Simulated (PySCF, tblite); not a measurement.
# C7H6BBr: geometry, infrared bands and NMR shifts

Aim: predict the infrared bands and NMR shifts of C7H6BBr (`BC#C/C(Br)=C(\C)C#C`).

Programs: tblite 0.8.0 and PySCF 2.14.0, with density-fitted response routines of our own. Each step states its level of theory. These are calculated values for one molecule in the gas phase, unless marked as measured. Atoms are numbered from 0 throughout.

## (1) The starting structure

15 atoms, charge 0, multiplicity 1; geometry from: force field or distance geometry start.

Bonds of the start (Å): B0–C1 1.56, C1–C2 1.20, C2–C3 1.44, C3–Br4 1.90, C3–C5 1.34, C5–C6 1.49, C5–C7 1.44, C7–C8 1.21, B0–H9 1.19, B0–H10 1.19, C6–H11 1.11, C6–H12 1.11, C6–H13 1.13, C8–H14 1.07.

## (2) Optimising the geometry with GFN2-xTB

What the job is given:

```
{"job": {"kind": "relax", "xc": "GFN2-xTB", "basis": "xTB"}, "charge": 0, "multiplicity": 1}
B      3.302000    -1.218400    -1.798600
C      2.137700    -0.494300    -1.048800
C      1.266000     0.071800    -0.451000
C      0.218400     0.777900     0.246100
Br     0.731100     2.312800     1.251200
C     -1.056400     0.364200     0.228500
C     -1.417900    -0.845000    -0.557000
C     -2.003100     1.138200     0.980100
C     -2.831800     1.773900     1.598800
H      3.676200    -2.276900    -1.406700
H      4.089000    -0.556900    -2.393400
H     -2.177100    -1.442800    -0.011900
H     -0.531400    -1.483400    -0.770200
H     -1.851900    -0.474200    -1.526500
H     -3.555200     2.361100     2.131800
```

Launch:

```bash
$ OMP_NUM_THREADS=1 python probes_run.py task.json out
```

This one command runs all jobs of the session in turn.

What it wrote:

```text
step      E/eV     max force
  0    -631.20086    3.227
  1    -631.19961    5.676
  2    -631.40724    1.125
  3    -631.44293    2.177
  4    -631.48618    1.749
  5    -631.51620    0.645
  6    -631.52969    0.395
  7    -631.53999    0.356
  8    -631.54793    0.286
  9    -631.55321    0.216
 10    -631.55782    0.228
 11    -631.56181    0.215
 12    -631.56498    0.139
 13    -631.56695    0.108
 14    -631.56818    0.085
 15    -631.56912    0.095
 16    -631.56993    0.079
 17    -631.57083    0.098
 18    -631.57191    0.108
 19    -631.57299    0.111
 20    -631.57390    0.081
 21    -631.57468    0.075
 22    -631.57544    0.088
 23    -631.57624    0.068
 24    -631.57689    0.076
 25    -631.57728    0.060
 26    -631.57752    0.044
 27    -631.57774    0.048
 28    -631.57800    0.053
 29    -631.57834    0.059
 30    -631.57881    0.057
 31    -631.57945    0.073
 32    -631.58021    0.089
 33    -631.58099    0.083
 34    -631.58182    0.063
 35    -631.58278    0.086
 36    -631.58374    0.077
 37    -631.58455    0.078
 38    -631.58522    0.061
 39    -631.58591    0.077
 40    -631.58670    0.082
 41    -631.58742    0.081
 42    -631.58793    0.054
 43    -631.58829    0.057
 44    -631.58852    0.122
 45    -631.58929    0.100
 46    -631.59041    0.067
 47    -631.59178    0.065
 48    -631.59229    0.065
 49    -631.59261    0.049
 50    -631.59331    0.052
 51    -631.59374    0.063
 52    -631.59442    0.101
 53    -631.59545    0.122
 54    -631.59697    0.133
 55    -631.59804    0.137
 56    -631.59989    0.110
 57    -631.60091    0.092
 58    -631.60230    0.078
 59    -631.60312    0.068
 60    -631.60395    0.073
 61    -631.60444    0.067
 62    -631.60487    0.062
 63    -631.60525    0.042
 64    -631.60560    0.035
 65    -631.60572    0.083
 66    -631.60602    0.051
 67    -631.60617    0.025
 68    -631.60639    0.025
 69    -631.60654    0.041
 70    -631.60679    0.055
 71    -631.60698    0.047
 72    -631.60716    0.031
 73    -631.60729    0.025
 74    -631.60747    0.024
 75    -631.60763    0.032
 76    -631.60774    0.037
 77    -631.60786    0.031
 78    -631.60800    0.026
 79    -631.60811    0.026
 80    -631.60815    0.023
 81    -631.60821    0.018
 82    -631.60824    0.012
 83    -631.60826    0.009
```

Relaxation path: (not every step is listed) (the energy doesn't fall at every step)

```
step  energy from step 0 (eV)  largest force (eV/Å)
   0                   0.0000                3.2273
   1                   0.0013                5.6762
   2                  -0.2064                1.1254
   3                  -0.2421                2.1774
   4                  -0.2853                1.7491
   5                  -0.3153                0.6448
   6                  -0.3288                0.3954
   7                  -0.3391                0.3561
   8                  -0.3471                0.2861
  15                  -0.3683                0.0946
  22                  -0.3746                0.0876
  29                  -0.3775                0.0585
  36                  -0.3829                0.0771
  43                  -0.3874                0.0568
  50                  -0.3924                0.0524
  57                  -0.4000                0.0923
  64                  -0.4047                0.0350
  71                  -0.4061                0.0474
  78                  -0.4071                0.0258
  79                  -0.4072                0.0260
  80                  -0.4073                0.0229
  81                  -0.4073                0.0175
  82                  -0.4074                0.0117
  83                  -0.4074                0.0086
```

Close pairs (by a distance rule), those that changed most:

```
  bond  before (Å)  after (Å)  change (Å)
 B0–C1       1.563      1.489      -0.074
 C2–C3       1.443      1.393      -0.050
C6–H13       1.125      1.090      -0.035
C3–Br4       1.905      1.934      +0.029
 C5–C7       1.435      1.406      -0.029
C6–H12       1.113      1.087      -0.026
C8–H14       1.073      1.049      -0.024
C6–H11       1.109      1.090      -0.020
```

The end geometry stands in the next job.

## (3) Vibrational analysis with GFN2-xTB

What the job is given:

```
{"job": {"kind": "ir", "xc": "GFN2-xTB", "basis": "xTB"}, "charge": 0, "multiplicity": 1}
B      3.367005    -1.136658    -1.700597
C      2.254188    -0.440839    -0.997128
C      1.316512     0.100766    -0.439803
C      0.286667     0.775108     0.212462
Br     0.805681     2.404799     1.115870
C     -1.003803     0.370399     0.237061
C     -1.455973    -0.880149    -0.451341
C     -1.993632     1.117308     0.900698
C     -2.844205     1.756341     1.460840
H      3.151917    -2.146992    -2.250483
H      4.437089    -0.665323    -1.695777
H     -2.022195    -1.501523     0.241756
H     -0.606871    -1.440795    -0.834170
H     -2.116357    -0.622900    -1.280102
H     -3.580436     2.318449     1.953147
```

What it wrote:

```text
mode    cm-1     km/mol
  1      59.3      0.01
  2      68.0      0.09
  3      79.8      0.43
  4     103.8      0.06
  5     112.3      0.07
  6     144.7      0.00
  7     204.7      0.66
  8     218.3      0.25
  9     227.3      0.72
 10     296.8      0.90
 11     302.3      1.28
 12     391.3      1.74
 13     450.2      2.36
 14     470.3      1.74
 15     508.5      1.46
 16     529.5      1.66
 17     655.3     12.48
 18     667.0     15.24
 19     787.9    147.88
 20     815.1      1.20
 21     836.8     35.87
 22     880.4      4.76
 23    1016.9     17.20
 24    1018.7     15.79
 25    1141.6     32.69
 26    1244.9     12.40
 27    1268.7     94.68
 28    1392.0      7.74
 29    1458.5      6.26
 30    1462.5     14.40
 31    1581.9     34.17
 32    2214.8    148.87
 33    2243.6     13.16
 34    2629.1    204.65
 35    2664.9    105.55
 36    3001.0     10.77
 37    3020.3      8.81
 38    3050.3      8.65
 39    3397.0     11.11
```

The strongest bands and the atoms that carry them (share of the mass-weighted mode):

```
cm⁻¹  km/mol                                atoms
 788   147.9           H9 35 %, H10 35 %, B0 27 %
 837    35.9  C3 47 %, B0 15 %, H10 14 %, C6 11 %
1142    32.7                    H9 36 %, H10 35 %
1269    94.7   B0 23 %, C1 18 %, C2 16 %, C5 15 %
1582    34.2                     C5 48 %, C3 43 %
2215   148.9   C2 35 %, C1 33 %, C7 18 %, C8 10 %
2629   204.7                    H9 60 %, H10 36 %
2665   105.5           H10 56 %, H9 32 %, B0 11 %
```

## (4) Nuclear shieldings: PBE0/pcSseg-1

Settings changed since step 3:

```diff
@@ -1,2 +1,2 @@
-{"job": {"kind": "ir", "xc": "GFN2-xTB", "basis": "xTB"}, "charge": 0, "multiplicity": 1}
+{"job": {"kind": "nmr", "xc": "PBE0", "basis": "pcSseg-1"}, "charge": 0, "multiplicity": 1}
 B      3.367005    -1.136658    -1.700597
```

With the program's defaults for keys left out, this is: GIAO PBE0/pcSseg-1 NMR shielding, non-relativistic, gas phase.

What it wrote:

```text
coarse grid: 63608 points
cycle   1  E = -2868.1576804448  dE =  8.189e-02  |g| = 8.178e-01  |ddm| = 4.673e+00
cycle   2  E = -2868.0764908815  dE =  8.119e-02  |g| = 8.021e-01  |ddm| = 1.524e+00
cycle   3  E = -2868.1541069046  dE = -7.762e-02  |g| = 5.036e-01  |ddm| = 1.248e+00
cycle   4  E = -2868.2194891472  dE = -6.538e-02  |g| = 1.022e-01  |ddm| = 5.332e-01
cycle   5  E = -2868.2217043146  dE = -2.215e-03  |g| = 3.194e-02  |ddm| = 1.233e-01
cycle   6  E = -2868.2219016764  dE = -1.974e-04  |g| = 1.500e-02  |ddm| = 3.794e-02
cycle   7  E = -2868.2219552129  dE = -5.354e-05  |g| = 3.360e-03  |ddm| = 1.523e-02
cycle   8  E = -2868.2219578213  dE = -2.608e-06  |g| = 9.710e-04  |ddm| = 4.554e-03
final grid: 134976 points
cycle   9  E = -2868.2219416688  dE =  1.673e-07  |g| = 1.379e-03  |ddm| = 4.280e-03
cycle  10  E = -2868.2219410217  dE =  6.471e-07  |g| = 2.155e-03  |ddm| = 4.453e-03
cycle  11  E = -2868.2219420781  dE = -1.056e-06  |g| = 3.434e-04  |ddm| = 2.658e-03
cycle  12  E = -2868.2219421090  dE = -3.092e-08  |g| = 4.535e-05  |ddm| = 3.310e-04
cycle  13  E = -2868.2219421095  dE = -4.711e-10  |g| = 1.863e-05  |ddm| = 6.692e-05
converged SCF energy = -2868.2219421095

GIAO shielding tensors (ppm)
atom      isotropic    diamagn.    paramagn.     s11        s22        s33       span
  0 B       37.447     196.629    -159.182    -28.138      0.768    139.711    167.849
  1 C       57.982     257.188    -199.206    -13.714     -2.186    189.846    203.559
  2 C       41.558     248.360    -206.802    -13.553      0.324    137.904    151.456
  3 C       54.392     248.052    -193.660    -33.027     85.217    110.985    144.012
  4 Br    1765.373    3120.445   -1355.072   1207.088   1300.760   2788.271   1581.183
  5 C       37.075     257.582    -220.508    -72.451     40.637    143.038    215.488
  6 C      159.782     245.323     -85.541    140.923    153.898    184.526     43.604
  7 C       99.298     246.578    -147.281     -2.507      3.635    296.765    299.271
  8 C       76.467     259.576    -183.109     35.564     36.838    157.000    121.436
  9 H       24.957      30.250      -5.293     20.423     27.024     27.425      7.002
 10 H       24.934      29.414      -4.480     20.452     27.032     27.317      6.865
 11 H       29.530      26.914       2.616     25.365     27.812     35.413     10.048
 12 H       28.633      29.230      -0.597     23.391     29.648     32.860      9.469
 13 H       29.506      26.501       3.005     25.723     27.240     35.556      9.832
 14 H       27.670      34.056      -6.386     24.374     25.074     33.561      9.187
```

Wall time 2.6 min (1 thread of Intel Xeon at 2.50GHz, shared host); peak memory 0.94 GiB.

The references, computed at this level on geometries of the same kind, shield at (ppm): ¹H TMS 31.72, ¹³C TMS 186.9, ¹¹B BF3·OEt2 100.1, ⁷⁹Br HBr 2622. Their shielding less the atom's gives the shift. The references are single molecules in the gas phase. Atoms listed in one row are averaged.

```
        atoms                           environment  σ (ppm)  δ (ppm)  δ scaled to CDCl3
           C5       fully substituted alkene carbon     37.1    149.9              144.3
           C2                         alkyne carbon     41.6    145.4              140.0
           C3       fully substituted alkene carbon     54.4    132.5              112.6
           C1                         alkyne carbon     58.0    128.9              123.9
           C8                terminal alkyne carbon     76.5    110.5              105.9
           C7                         alkyne carbon     99.3     87.6               83.6
           C6                 allylic methyl carbon    159.8     27.1               24.6
      H9, H10       hydrogen on a boron bonded to C    24.95     6.77                  –
          H14  hydrogen on a terminal alkyne carbon    27.67     4.05               3.92
H11, H12, H13  hydrogen on an allylic methyl carbon    29.22     2.49               2.46
           B0                boron bonded to C, 2 H     37.4     62.6                  –
          Br4                   bromine bonded to C     1765      857                  –
```

The scaled column applies a straight-line fit of computed shieldings to shifts measured in CDCl3, with any fitted terms for Cl, Br or S neighbours (root-mean-square error 0.16 ppm for H, 1.9 ppm for C).

The run also stored atomic charges by several schemes (e):

```
atoms  Mulliken    IAO  Hirshfeld  ESP fit
   B0      0.14  -0.01       0.14     0.38
   C1     -0.21  -0.12      -0.10    -0.26
   C2      0.46  -0.01      -0.03     0.12
   C3     -0.44  -0.07       0.01    -0.39
  Br4     -0.06   0.02      -0.01     0.03
   C5     -0.31   0.04       0.04     0.64
   C6     -0.11  -0.42      -0.10    -0.47
   C7      0.43  -0.03      -0.04    -0.30
   C8     -0.37  -0.19      -0.07    -0.24
```

Mayer bond orders: B0–C1 1.22, C1–C2 2.10, C2–C3 0.82, C3–Br4 1.28, C3–C5 1.58, C5–C6 1.12, C5–C7 1.05, C7–C8 2.27.

Orbitals, density, ELF and potential are computed afterwards from the orbital file.

Frontier orbitals at PBE0/pcSseg-1, with the share of their density that lies nearest to each atom:

```
orbital  energy (eV)                                                  lies on
   HOMO        -7.10                      Br4 20 %; 4 C atoms about 15 % each
   LUMO        -2.99  B0 23 %; C2, C5 about 16 % each; C1, C8 about 10 % each
```

ELF in a plane through or near 13 of the atoms.

Values, 10 rows by 14 columns:
```
0.00 0.00 0.00 0.00 0.00 0.00 0.00 0.00 0.00 0.00 0.00 0.00 0.00 0.00
0.00 0.00 0.00 0.00 0.00 0.00 0.35 0.49 0.25 0.07 0.00 0.00 0.00 0.00
0.00 0.00 0.00 0.00 0.00 0.00 0.76 0.33 0.58 0.51 0.00 0.00 0.00 0.00
0.00 0.00 0.97 0.82 0.07 0.36 0.07 0.62 0.73 0.06 0.41 0.38 0.04 0.00
0.00 0.06 1.00 0.96 0.82 0.84 0.57 0.94 0.31 0.53 0.19 1.00 0.89 0.00
0.00 0.00 0.44 0.67 0.75 0.73 0.52 0.22 0.25 0.59 0.81 0.44 0.02 0.00
0.00 0.00 0.98 1.00 0.07 0.03 0.87 0.93 0.40 0.03 0.13 0.03 0.00 0.00
0.00 0.00 0.00 0.07 0.00 0.00 0.70 0.33 0.33 0.06 0.00 0.00 0.00 0.00
0.00 0.00 0.00 0.00 0.00 0.00 0.00 0.00 0.01 0.00 0.00 0.00 0.00 0.00
0.00 0.00 0.00 0.00 0.00 0.00 0.00 0.00 0.00 0.00 0.00 0.00 0.00 0.00
```
The map spans 14.6 Å across and 10.8 Å up, centred on the molecule. Atoms in the plane (x, y in Å): B0 (-3.8, 0.2), C1 (-2.4, 0.5), C2 (-1.2, 0.6), C3 (0.2, 0.9), Br4 (0.7, 2.8), C5 (1.2, 0.0), C6 (0.9, -1.5), C7 (2.5, 0.3), C8 (3.7, 0.6), H9 (-4.2, -0.9), H10 (-4.6, 1.1), H12 (-0.2, -1.7), H14 (4.7, 0.9).

On the surface of density 0.002 e/bohr³ the electrostatic potential runs from -0.69 V near C8 to 1.62 V near H14.

## (5) Results

```
                                                              quantity                                              value
                             strongest single infrared mode (GFN2-xTB)                              2629 cm⁻¹, 205 km/mol
                                          zero-point energy (GFN2-xTB)                                      60.9 kcal/mol
                                ¹³C shifts against TMS (PBE0/pcSseg-1)  149.9, 145.4, 132.5, 128.9, 110.5, 87.6, 27.1 ppm
¹H shifts against TMS (PBE0/pcSseg-1, means over atoms taken as alike)                               6.77, 4.05, 2.49 ppm
                           ¹¹B shifts against BF3·OEt2 (PBE0/pcSseg-1)                                           62.6 ppm
                               ⁷⁹Br shifts against HBr (PBE0/pcSseg-1)                                            857 ppm
                                 surface potential, least and greatest                                 -0.69 V and 1.62 V
```

The optimisation took 83 steps and gained 0.407 eV; among the close pairs (by a distance rule), B0–C1 changed most, from 1.563 to 1.489 Å. No mode is imaginary among the 39: a minimum at this level. The strongest single mode, at 2629 cm⁻¹, moves mainly H9 and H10. Unscaled tight-binding wavenumbers are off by several per cent, some by more. Its intensities can rank the bands wrongly. C3 stands next to heavy halogen, whose spin-orbit shielding this run leaves out, so the computed shift lies too far downfield, most of all for carbon beside Br or I. At PBE0/pcSseg-1: Shielding is most anisotropic at Br4 (span 1581 ppm, paramagnetic term -1355 ppm). By nearest atom (PBE0/pcSseg-1), the HOMO sits on Br4 20 %; 4 C atoms about 15 % each and the LUMO on B0 23 %; C2, C5 about 16 % each. Spin-orbit coupling is left out, which matters for shieldings and couplings at and beside the heavy atoms.
